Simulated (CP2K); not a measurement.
# PM3 run of InH2SeF (SMILES [F][InH][SeH])

Aim: the energy difference between two shapes of InH2SeF at PM3, from 2 runs. 

The results are computed with CP2K 2026.2.

3 further runs of the same task are left out: 1 that didn't finish, 2 set aside as unsound or not needed.

## (1) The system as given

InH2SeF has 5 atoms, charge 0, and is taken as a singlet. SMILES: `[F][InH][SeH]`. Geometry: a GFN2-xTB relaxation, a rough one for these elements and not checked as a minimum. This is one conformer, not always the lowest.

Bond lengths: F1–In2 1.963 Å, In2–Se3 2.501 Å, In2–H4 1.711 Å, Se3–H5 1.450 Å. Angles: F1–In2–Se3 110.2°, F1–In2–H4 108.1°, Se3–In2–H4 141.7°, In2–Se3–H5 94.5°.

## (2) Energy and forces at PM3

Input file gas.inp:

```
&GLOBAL
  PROJECT_NAME gas
  RUN_TYPE ENERGY_FORCE
  PRINT_LEVEL MEDIUM
&END GLOBAL

&FORCE_EVAL
  METHOD Quickstep
  &DFT
    CHARGE 0
    MULTIPLICITY 1
    &QS
      METHOD PM3
      EPS_DEFAULT 1.0E-10
      &SE
        &COULOMB
          CUTOFF [angstrom] 50
          RC_RANGE [angstrom] 0
        &END COULOMB
        &EXCHANGE
          CUTOFF [angstrom] 50
          RC_RANGE [angstrom] 0
        &END EXCHANGE
      &END SE
    &END QS
    &POISSON
      PERIODIC NONE
      POISSON_SOLVER ANALYTIC
    &END POISSON
    &SCF
      SCF_GUESS ATOMIC
      EPS_SCF 1.0E-06
      MAX_SCF 80
      ADDED_MOS 8
      &DIAGONALIZATION
        ALGORITHM STANDARD
      &END DIAGONALIZATION
      &MIXING
        METHOD DIRECT_P_MIXING
        ALPHA 0.4
      &END MIXING
    &END SCF
    &PRINT
      &MOMENTS
        PERIODIC F
        REFERENCE COM
        MAX_MOMENT 1
      &END MOMENTS
      &MO ON
        ENERGIES T
        OCCUPATION_NUMBERS T
        NDIGITS 6
        &EACH
          QS_SCF 0
        &END EACH
        ADD_LAST NUMERIC
      &END MO
      &HIRSHFELD OFF
      &END HIRSHFELD
    &END PRINT
  &END DFT
  &SUBSYS
    &CELL
      ABC [angstrom] 13.7 12.1 12.9
      PERIODIC NONE
    &END CELL
    &COORD
      UNIT bohr
      F     -3.0777591    -1.9138390     2.6046095
      In    -1.0692070    -0.5069568    -0.1775776
      Se     2.9241622     1.3898369     1.4910884
      H     -2.6850552    -1.0005155    -2.9337620
      H      3.9078780     2.0314745    -0.9843583
    &END COORD
    &TOPOLOGY
      &CENTER_COORDINATES
      &END CENTER_COORDINATES
    &END TOPOLOGY
  &END SUBSYS
  &PRINT
    &FORCES ON
    &END FORCES
  &END PRINT
&END FORCE_EVAL
```

Started as:

```sh
$ OMP_NUM_THREADS=1 cp2k.psmp -i gas.inp -o gas.out
```

Log, shortened:

```text
CP2K| version string:                                       CP2K version 2026.2
[...]
 GLOBAL| Method name                                                        CP2K
[...]
 GLOBAL| Run type                                                   ENERGY_FORCE
[...]
 *** WARNING in qs_environment.F:2210 :: More added MOs requested than     ***
 *** available. The full set of unoccupied MOs will be used. Use           ***
 *** 'ADDED_MOS -1' to always use all available MOs and to get rid of this ***
[...]
                             - Atoms:                                          5
[...]
                             - Spherical basis functions:                     14
[...]
 Number of electrons:                                                         18
[...]
     1 P_Mix/Diag. 0.40E+00    0.0     0.78549228       -24.5066065615 -2.45E+01
[...]
    17 DIIS/Diag.  0.20E-06    0.0     0.00000048       -26.4543861065 -9.28E-12
  *** SCF run converged in    17 steps ***
  Core-core repulsion energy [eV]:                            502.47847962070296
  Core Hamiltonian energy [eV]:                             -1199.58591944637101
  Two-electron integral energy [eV]:                          -45.50603041472695
  Electronic energy [eV]:                                   -1222.33893465373444
  Total energy [eV]:                                         -719.86045503303137
  Atomic reference energy [eV]:                               718.62131864457751
  Heat of formation [kcal/mol]:                               -28.57516622019136
[...]
 SE_DIPOLE| Moment [Debye]         -2.19568126      -1.40468002       2.46315108
 SE_DIPOLE| Derivative [a.u.]       0.00000000       0.00000000       0.00000000
 ENERGY| Total FORCE_EVAL ( QS ) energy [hartree]            -26.454386106482644
 FORCES| Atomic forces [hartree/bohr]
 FORCES|   Atom     x               y               z               |f|
 FORCES|      1  5.54033275E-03  3.57849739E-03 -3.03331546E-03   7.25960972E-03
 FORCES|      2 -1.44407258E-02 -7.52156351E-03 -9.27293408E-04   1.63085362E-02
 FORCES|      3  1.90074832E-04 -9.28687053E-04  8.39666634E-03   8.45000554E-03
 FORCES|      4  6.84126612E-03  2.94512942E-03  3.36379747E-03   8.17262766E-03
 FORCES|      5  1.86905214E-03  1.92662376E-03 -7.79985493E-03   8.24881640E-03
 FORCES| Sum    -9.71445147E-17 -6.24500451E-17  1.38777878E-16
 FORCES| Total atomic force                                       1.80544632E-16
[...]
```

Run time: 0.9 s. Hardware: 1 thread of Intel Xeon 6975P-C (Granite Rapids), shared host; peak memory 0.18 GiB.

## (3) The distorted shape

Input file molecule.inp:

```
&GLOBAL
 PROJECT_NAME molecule
 RUN_TYPE ENERGY_FORCE
 PRINT_LEVEL MEDIUM
&END GLOBAL

&FORCE_EVAL
 METHOD QS
 &DFT
  &QS
   METHOD PM3
   EPS_DEFAULT 1.0E-10
   &SE
    &COULOMB
     CUTOFF [angstrom] 50
     RC_RANGE [angstrom] 0
    &END COULOMB
    &EXCHANGE
     CUTOFF [angstrom] 50
     RC_RANGE [angstrom] 0
    &END EXCHANGE
   &END SE
  &END QS
  &POISSON
   PERIODIC NONE
   POISSON_SOLVER ANALYTIC
  &END POISSON
  &SCF
   SCF_GUESS ATOMIC
   EPS_SCF 1.0E-06
   MAX_SCF 80
   ADDED_MOS 8
   &DIAGONALIZATION
    ALGORITHM STANDARD
   &END DIAGONALIZATION
   &MIXING
    METHOD DIRECT_P_MIXING
    ALPHA 0.4
   &END MIXING
  &END SCF
  &PRINT
   &MOMENTS
    PERIODIC F
    REFERENCE COM
    MAX_MOMENT 1
   &END MOMENTS
   &MO ON
    ENERGIES T
    OCCUPATION_NUMBERS T
    NDIGITS 6
    &EACH
     QS_SCF 0
    &END EACH
    ADD_LAST NUMERIC
   &END MO
   &HIRSHFELD OFF
   &END HIRSHFELD
  &END PRINT
 &END DFT
 ! atoms, cell and kinds
 &SUBSYS
  &CELL
   ABC 13.7 12.1 12.9
   PERIODIC NONE
  &END CELL
  &COORD
   UNIT bohr
   F     -3.0915730    -2.0028962     2.6350587
   In    -1.0449165    -0.7782421    -0.1564429
   Se     2.9360089     1.3073976     1.7265029
   H     -2.7204516    -0.9084632    -2.9108170
   H      3.8237096     1.8952233    -0.8890500
  &END COORD
  &TOPOLOGY
   &CENTER_COORDINATES
   &END CENTER_COORDINATES
  &END TOPOLOGY
 &END SUBSYS
 &PRINT
  &FORCES ON
  &END FORCES
 &END PRINT
&END FORCE_EVAL
```

Started as:

```sh
$ OMP_NUM_THREADS=1 cp2k.psmp -i molecule.inp -o molecule.out
```

Log, shortened:

```text
CP2K| version string:                                       CP2K version 2026.2
[...]
 GLOBAL| Method name                                                        CP2K
[...]
 GLOBAL| Run type                                                   ENERGY_FORCE
[...]
 *** WARNING in qs_environment.F:2210 :: More added MOs requested than     ***
 *** available. The full set of unoccupied MOs will be used. Use           ***
 *** 'ADDED_MOS -1' to always use all available MOs and to get rid of this ***
[...]
                             - Atoms:                                          5
[...]
                             - Spherical basis functions:                     14
[...]
 Number of electrons:                                                         18
[...]
     1 P_Mix/Diag. 0.40E+00    0.0     0.79575368       -24.5165978261 -2.45E+01
[...]
    17 DIIS/Diag.  0.24E-06    0.0     0.00000075       -26.4540052424 -1.07E-11
  *** SCF run converged in    17 steps ***
  Core-core repulsion energy [eV]:                            500.67092854857930
  Core Hamiltonian energy [eV]:                             -1200.34775053253452
  Two-electron integral energy [eV]:                          -40.34653842215182
  Electronic energy [eV]:                                   -1220.52101974361040
  Total energy [eV]:                                         -719.85009119503104
  Atomic reference energy [eV]:                               718.62131864457751
  Heat of formation [kcal/mol]:                               -28.33617041932607
[...]
 SE_DIPOLE| Moment [Debye]         -2.02083001      -1.06200874       2.54096592
 SE_DIPOLE| Derivative [a.u.]       0.00000000       0.00000000       0.00000000
 ENERGY| Total FORCE_EVAL ( QS ) energy [hartree]            -26.454005242427947
 FORCES| Atomic forces [hartree/bohr]
 FORCES|   Atom     x               y               z               |f|
 FORCES|      1 -4.69158710E-04 -2.63083838E-03  3.60179146E-03   4.48489935E-03
 FORCES|      2 -4.70956673E-03  6.35683491E-03 -1.51944744E-03   8.05593504E-03
 FORCES|      3 -3.77103709E-03 -4.20864003E-03 -5.74803504E-03   8.06060037E-03
 FORCES|      4  7.76640823E-03 -5.93132192E-04  2.79053889E-03   8.27381471E-03
 FORCES|      5  1.18335430E-03  1.07577569E-03  8.75152137E-04   1.82305019E-03
 FORCES| Sum    -4.85722573E-17  4.59701721E-17 -8.32667268E-17
 FORCES| Total atomic force                                       1.06798262E-16
[...]
```

Wall time 0.86 s (1 thread of Intel Xeon 6975P-C (Granite Rapids), shared host); peak memory 0.18 GiB.

## (4) Outcome

Level: PM3.

```
                                              quantity           value
                             first shape: total energy    -26.45439 Eh
                            first shape: dipole moment          3.59 D
                              first shape: HOMO energy       -10.79 eV
                              first shape: LUMO energy        -3.41 eV
                            first shape: HOMO–LUMO gap         7.38 eV
first shape: heat of formation at this unrelaxed shape  -28.6 kcal/mol
                 first shape: largest force on an atom      0.839 eV/Å
                         distorted shape: total energy    -26.45401 Eh
                        distorted shape: dipole moment          3.42 D
                          distorted shape: HOMO energy       -10.59 eV
                          distorted shape: LUMO energy        -3.35 eV
                        distorted shape: HOMO–LUMO gap         7.24 eV
                    distorted shape: heat of formation  -28.3 kcal/mol
             distorted shape: largest force on an atom      0.425 eV/Å
                energy change with the atoms displaced        0.010 eV
```

With the atoms displaced the energy rises by 0.01 eV (0.2 kcal/mol). The first shape isn't relaxed at this level, so the change isn't measured from a minimum. The largest force (first shape) is 0.84 eV/Å: the shape isn't a stationary point for this species at this level.
